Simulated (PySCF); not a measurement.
# C3HN3Si: core binding energies at several levels of theory, part 3 of 3

PySCF 2.14.0. Atoms count from 0. Earlier steps stand in the parts before.

### 9 X-ray photoelectron lines: SCAN, X2C

Job settings and geometry (Å):

```
{"job": {"kind": "xps", "basis": "def2-TZVP"}, "charge": 0, "multiplicity": 1}
N     -0.035988     2.805098    -0.619965
C     -0.011756     1.717236    -0.221621
Si     0.040182     0.001594     0.444093
C      1.477634    -0.857638    -0.320786
N      2.391267    -1.400868    -0.782246
C     -1.494564    -0.870285    -0.081778
N     -2.464510    -1.425317    -0.388352
H      0.156876     0.013714     1.917079
```

Level: delta-SCF UKS SCAN, def2-TZVP on the ionised atom, pcseg-1 elsewhere, spin-free X2C.

What it wrote:

```text
ground state, core basis on atom 0 (N), 124 functions
  cycle   1  E = -569.04152363  |g| = 5.70e-01
  cycle   2  E = -568.29147926  |g| = 1.82e+00
  cycle   3  E = -569.12256955  |g| = 1.90e-01
  cycle   4  E = -569.13124327  |g| = 3.60e-02
  cycle   5  E = -569.13139419  |g| = 2.76e-02
  cycle   6  E = -569.13155506  |g| = 6.95e-03
  cycle   7  E = -569.13156867  |g| = 1.35e-03
  cycle   8  E = -569.13156537  |g| = 2.55e-04
  E(ground) = -569.17308953 Eh
hole in N 1s of atom 0
  cycle   1  E = -553.48512153  |g| = 1.78e+00
  cycle   2  E = -548.35809067  |g| = 2.69e+00
  cycle   3  E = -551.11422733  |g| = 2.03e+00
  cycle   4  E = -554.09210192  |g| = 3.26e-01
  cycle   5  E = -554.02716870  |g| = 5.48e-01
  cycle   6  E = -554.16266300  |g| = 8.42e-02
  cycle   7  E = -554.16495827  |g| = 6.29e-02
  cycle   8  E = -554.16671581  |g| = 2.40e-02
  cycle   9  E = -554.16699044  |g| = 7.93e-03
  cycle  10  E = -554.16704853  |g| = 7.60e-03
  cycle  11  E = -554.16708166  |g| = 5.78e-03
  cycle  12  E = -554.16710891  |g| = 1.64e-03
  cycle  13  E = -554.16711047  |g| = 5.16e-04
  cycle  14  E = -554.16711139  |g| = 1.73e-04
  E(ion) = -554.20857452 Eh   <S^2> = 0.8308   hole on atom = 1.000   binding energy = 407.205 eV
ground state, core basis on atom 1 (C), 124 functions
  cycle   1  E = -569.12229840  |g| = 2.32e-02
  cycle   2  E = -569.12151054  |g| = 6.30e-02
  cycle   3  E = -569.12239440  |g| = 8.70e-03
  cycle   4  E = -569.12241282  |g| = 4.58e-03
  cycle   5  E = -569.12241611  |g| = 2.05e-03
  cycle   6  E = -569.12241770  |g| = 2.14e-04
  E(ground) = -569.16707750 Eh
hole in C 1s of atom 1
  cycle   1  E = -557.80595891  |g| = 1.46e+00
  cycle   2  E = -551.33058744  |g| = 2.79e+00
  cycle   3  E = -553.47960941  |g| = 2.15e+00
  cycle   4  E = -558.03766865  |g| = 8.07e-01
  cycle   5  E = -558.10986009  |g| = 6.99e-01
  cycle   6  E = -558.29231868  |g| = 2.83e-01
  cycle   7  E = -558.33586760  |g| = 4.77e-02
  cycle   8  E = -558.33709562  |g| = 1.26e-02
  cycle   9  E = -558.33720404  |g| = 1.51e-02
  cycle  10  E = -558.33733177  |g| = 8.27e-03
  cycle  11  E = -558.33742010  |g| = 3.58e-03
  cycle  12  E = -558.33746804  |g| = 1.70e-03
  cycle  13  E = -558.33747434  |g| = 6.21e-04
  cycle  14  E = -558.33747380  |g| = 3.20e-04
  E(ion) = -558.37991085 Eh   <S^2> = 0.8211   hole on atom = 1.000   binding energy = 293.534 eV
ground state, core basis on atom 2 (Si), 126 functions
  cycle   1  E = -569.14845641  |g| = 6.40e-02
  cycle   2  E = -569.14133807  |g| = 1.83e-01
  cycle   3  E = -569.14905414  |g| = 3.10e-02
  cycle   4  E = -569.14922791  |g| = 6.77e-03
  cycle   5  E = -569.14923516  |g| = 3.77e-03
  cycle   6  E = -569.14923604  |g| = 5.33e-04
  cycle   7  E = -569.14923830  |g| = 8.89e-05
  E(ground) = -569.15080347 Eh
hole in Si 1s of atom 2
  cycle   1  E = -500.07507840  |g| = 2.95e+00
  cycle   2  E = -498.32310845  |g| = 2.65e+00
  cycle   3  E = -497.81941470  |g| = 2.43e+00
  cycle   4  E = -500.84648518  |g| = 5.83e-01
  cycle   5  E = -500.96554921  |g| = 2.54e-01
  cycle   6  E = -501.00195195  |g| = 6.70e-02
  cycle   7  E = -501.00414694  |g| = 1.52e-02
  cycle   8  E = -501.00411753  |g| = 1.78e-02
  cycle   9  E = -501.00426290  |g| = 3.30e-03
  cycle  10  E = -501.00426948  |g| = 9.75e-04
  cycle  11  E = -501.00426921  |g| = 2.53e-04
  E(ion) = -501.01443216 Eh   <S^2> = 0.7520   hole on atom = 1.000   binding energy = 1854.085 eV
hole in Si 2p of atom 2
  cycle   1  E = -564.75417756  |g| = 1.19e+00
  cycle   2  E = -563.33011541  |g| = 1.93e+00
  cycle   3  E = -564.18263220  |g| = 1.36e+00
  cycle   4  E = -565.04014970  |g| = 2.53e-01
  cycle   5  E = -565.06388744  |g| = 9.48e-02
  cycle   6  E = -565.06891908  |g| = 2.43e-02
  cycle   7  E = -565.06921306  |g| = 6.65e-03
  cycle   8  E = -565.06921315  |g| = 6.99e-03
  cycle   9  E = -565.06923698  |g| = 8.49e-04
  cycle  10  E = -565.06923497  |g| = 2.19e-04
  E(ion) = -565.08356305 Eh   <S^2> = 0.7516   hole on atom = 1.003   binding energy = 110.675 eV
  2p3/2 = 110.502 eV   2p1/2 = 111.115 eV
```

Wall time 16 s (1 thread of Arm Neoverse V1, shared host); peak memory 0.52 GiB.

The holes in one table. −ε is the ground-state orbital energy:

```csv
hole,stands for,environment,ΔSCF (eV; 2p as the shell's mean),−ε (eV),⟨S²⟩
N1s on N0,"N0, N4, N6",nitrile nitrogen,407.21,387.5,0.831
C1s on C1,"C1, C3, C5",nitrile carbon,293.53,275.5,0.821
Si1s on Si2,Si2,"silicon bonded to 3 C, H",1854.09,1797.8,0.752
Si2p on Si2,Si2,"silicon bonded to 3 C, H",110.71,99.7,0.752
```

Each hole run stands for the others of its class of like atoms.

With the spin-orbit splitting: Si2 2p3/2 110.50, 2p1/2 111.11 eV. The table gives each 2p level as the mean over the whole 2p shell (two parts 2p3/2, one part 2p1/2), which differs a little from the single hole in the log.

### 10 X-ray photoelectron lines: SCAN, non-relativistic

The job, as its differences from that of step 9:

```diff
@@ -1,2 +1,2 @@
-{"job": {"kind": "xps", "basis": "def2-TZVP"}, "charge": 0, "multiplicity": 1}
+{"job": {"kind": "xps", "x2c": false}, "charge": 0, "multiplicity": 1}
 N     -0.035988     2.805098    -0.619965
```

Method: delta-SCF UKS SCAN, pcX-2 on the ionised atom, pcseg-1 elsewhere, non-relativistic.

What it wrote:

```text
ground state, core basis on atom 0 (N), 138 functions
  cycle   1  E = -568.36307671  |g| = 5.71e-01
  cycle   2  E = -567.62117512  |g| = 1.81e+00
  cycle   3  E = -568.44361420  |g| = 1.93e-01
  cycle   4  E = -568.45234704  |g| = 3.79e-02
  cycle   5  E = -568.45250187  |g| = 2.99e-02
  cycle   6  E = -568.45269093  |g| = 7.92e-03
  cycle   7  E = -568.45270484  |g| = 1.48e-03
  cycle   8  E = -568.45270477  |g| = 2.63e-04
  E(ground) = -568.49390734 Eh
hole in N 1s of atom 0
  cycle   1  E = -552.81263545  |g| = 1.84e+00
  cycle   2  E = -547.62525262  |g| = 2.90e+00
  cycle   3  E = -551.92193988  |g| = 1.66e+00
  cycle   4  E = -553.08319015  |g| = 9.77e-01
  cycle   5  E = -553.43104612  |g| = 4.08e-01
  cycle   6  E = -553.48582180  |g| = 2.64e-01
  cycle   7  E = -553.51483174  |g| = 5.26e-02
  cycle   8  E = -553.51627393  |g| = 1.73e-02
  cycle   9  E = -553.51632156  |g| = 2.16e-02
  cycle  10  E = -553.51658131  |g| = 8.15e-03
  cycle  11  E = -553.51665988  |g| = 3.69e-03
  cycle  12  E = -553.51668176  |g| = 1.31e-03
  cycle  13  E = -553.51668332  |g| = 3.93e-04
  E(ion) = -553.55785657 Eh   <S^2> = 0.8345   hole on atom = 1.000   binding energy = 406.431 eV
ground state, core basis on atom 1 (C), 138 functions
  cycle   1  E = -568.44349748  |g| = 4.09e-02
  cycle   2  E = -568.44314908  |g| = 4.30e-02
  cycle   3  E = -568.44311843  |g| = 4.39e-02
  cycle   4  E = -568.44355421  |g| = 7.07e-03
  cycle   5  E = -568.44356361  |g| = 4.28e-03
  cycle   6  E = -568.44356751  |g| = 2.76e-04
  E(ground) = -568.48796397 Eh
hole in C 1s of atom 1
  cycle   1  E = -557.12961956  |g| = 1.50e+00
  cycle   2  E = -550.55938940  |g| = 2.95e+00
  cycle   3  E = -552.93686307  |g| = 2.12e+00
  cycle   4  E = -557.38198699  |g| = 8.20e-01
  cycle   5  E = -557.46746227  |g| = 6.83e-01
  cycle   6  E = -557.59736185  |g| = 3.48e-01
  cycle   7  E = -557.67674509  |g| = 4.07e-02
  cycle   8  E = -557.67761515  |g| = 2.24e-02
  cycle   9  E = -557.67776521  |g| = 2.24e-02
  cycle  10  E = -557.67802574  |g| = 8.00e-03
  cycle  11  E = -557.67812619  |g| = 4.19e-03
  cycle  12  E = -557.67819009  |g| = 2.03e-03
  cycle  13  E = -557.67819827  |g| = 5.77e-04
  cycle  14  E = -557.67819762  |g| = 2.63e-04
  E(ion) = -557.72076789 Eh   <S^2> = 0.8314   hole on atom = 1.000   binding energy = 292.990 eV
ground state, core basis on atom 2 (Si), 149 functions
  cycle   1  E = -568.47934540  |g| = 4.49e-02
  cycle   2  E = -568.47558198  |g| = 1.33e-01
  cycle   3  E = -568.47967445  |g| = 1.69e-02
  cycle   4  E = -568.47972507  |g| = 6.72e-03
  cycle   5  E = -568.47972637  |g| = 6.43e-03
  cycle   6  E = -568.47973444  |g| = 2.64e-04
  E(ground) = -568.48182886 Eh
hole in Si 1s of atom 2
  cycle   1  E = -499.59246425  |g| = 4.32e+00
  cycle   2  E = -497.85618946  |g| = 2.95e+00
  cycle   3  E = -496.49640825  |g| = 2.74e+00
  cycle   4  E = -500.35243427  |g| = 7.97e-01
  cycle   5  E = -500.57715755  |g| = 3.30e-01
  cycle   6  E = -500.63417727  |g| = 7.68e-02
  cycle   7  E = -500.63691531  |g| = 1.61e-02
  cycle   8  E = -500.63701136  |g| = 1.11e-02
  cycle   9  E = -500.63704559  |g| = 7.35e-03
  cycle  10  E = -500.63706961  |g| = 1.41e-03
  cycle  11  E = -500.63707077  |g| = 3.20e-04
  E(ion) = -500.64663158 Eh   <S^2> = 0.7523   hole on atom = 1.000   binding energy = 1845.890 eV
hole in Si 2p of atom 2
  cycle   1  E = -564.08774749  |g| = 1.23e+00
  cycle   2  E = -562.69784640  |g| = 1.96e+00
  cycle   3  E = -563.50276495  |g| = 1.38e+00
  cycle   4  E = -564.37970259  |g| = 2.55e-01
  cycle   5  E = -564.40259246  |g| = 1.00e-01
  cycle   6  E = -564.40818109  |g| = 2.37e-02
  cycle   7  E = -564.40845275  |g| = 6.59e-03
  cycle   8  E = -564.40843953  |g| = 8.40e-03
  cycle   9  E = -564.40847272  |g| = 9.99e-04
  cycle  10  E = -564.40847441  |g| = 2.89e-04
  E(ion) = -564.42224800 Eh   <S^2> = 0.7518   hole on atom = 1.003   binding energy = 110.467 eV
  2p3/2 = 110.291 eV   2p1/2 = 110.909 eV
```

Run time: 17 s. Hardware: 1 thread of Arm Neoverse V1, shared host; peak memory 0.52 GiB.

The holes in one table. −ε is the ground-state orbital energy:

```csv
hole,stands for,environment,ΔSCF (eV; 2p as the shell's mean),−ε (eV),⟨S²⟩
N1s on N0,"N0, N4, N6",nitrile nitrogen,406.43,387.4,0.835
C1s on C1,"C1, C3, C5",nitrile carbon,292.99,275.5,0.831
Si1s on Si2,Si2,"silicon bonded to 3 C, H",1845.89,1792.7,0.752
Si2p on Si2,Si2,"silicon bonded to 3 C, H",110.50,99.7,0.752
```

Each hole run stands for the others of its class of like atoms.

With the spin-orbit splitting: Si2 2p3/2 110.29, 2p1/2 110.91 eV. The table gives each 2p level as the mean over the whole 2p shell (two parts 2p3/2, one part 2p1/2), which differs a little from the single hole in the log.

### 11 Results

What follows sums up all 3 parts.

```
                                           quantity                                            value
                                        point group                                              C3v
               rotational constants (main isotopes)                             2.10, 2.08, 1.15 GHz
                   N1s binding energies, SCAN/pcX-2                                     N0 406.64 eV
                   C1s binding energies, SCAN/pcX-2                                     C1 293.09 eV
                  Si1s binding energies, SCAN/pcX-2                                   Si2 1850.24 eV
                  Si2p binding energies, SCAN/pcX-2                                    Si2 110.45 eV
                  N1s binding energies, B3LYP/pcX-2                                     N0 406.72 eV
                  C1s binding energies, B3LYP/pcX-2                                     C1 293.23 eV
                 Si1s binding energies, B3LYP/pcX-2                                   Si2 1848.93 eV
                 Si2p binding energies, B3LYP/pcX-2                                    Si2 110.47 eV
                   N1s binding energies, PBE0/pcX-2                                     N0 406.22 eV
                   C1s binding energies, PBE0/pcX-2                                     C1 292.68 eV
                  Si1s binding energies, PBE0/pcX-2                                   Si2 1848.10 eV
                  Si2p binding energies, PBE0/pcX-2                                    Si2 110.16 eV
                    N1s binding energies, PBE/pcX-2                                     N0 405.70 eV
                    C1s binding energies, PBE/pcX-2                                     C1 292.15 eV
                   Si1s binding energies, PBE/pcX-2                                   Si2 1846.70 eV
                   Si2p binding energies, PBE/pcX-2                                    Si2 109.59 eV
                   N1s binding energies, SCAN/pcX-1                                     N0 406.70 eV
                   C1s binding energies, SCAN/pcX-1                                     C1 293.13 eV
                  Si1s binding energies, SCAN/pcX-1                                   Si2 1850.37 eV
                  Si2p binding energies, SCAN/pcX-1                                    Si2 110.69 eV
               N1s binding energies, SCAN/def2-TZVP                                     N0 407.21 eV
               C1s binding energies, SCAN/def2-TZVP                                     C1 293.53 eV
              Si1s binding energies, SCAN/def2-TZVP                                   Si2 1854.09 eV
              Si2p binding energies, SCAN/def2-TZVP                                    Si2 110.71 eV
 N1s binding energies, SCAN/pcX-2, non-relativistic                                     N0 406.43 eV
 C1s binding energies, SCAN/pcX-2, non-relativistic                                     C1 292.99 eV
Si1s binding energies, SCAN/pcX-2, non-relativistic                                   Si2 1845.89 eV
Si2p binding energies, SCAN/pcX-2, non-relativistic                                    Si2 110.50 eV
                      property runs in this session  8, of which 1 failed and 0 gave unsound results
```

In words: Single values in the summary come from the first run of each kind that ended normally (SCAN/pcX-2), which need not be the best level. Over 7 steps the energy fell by 0.313 eV; of the close pairs, Si2–C3 changed most, 1.909 to 1.841 Å.
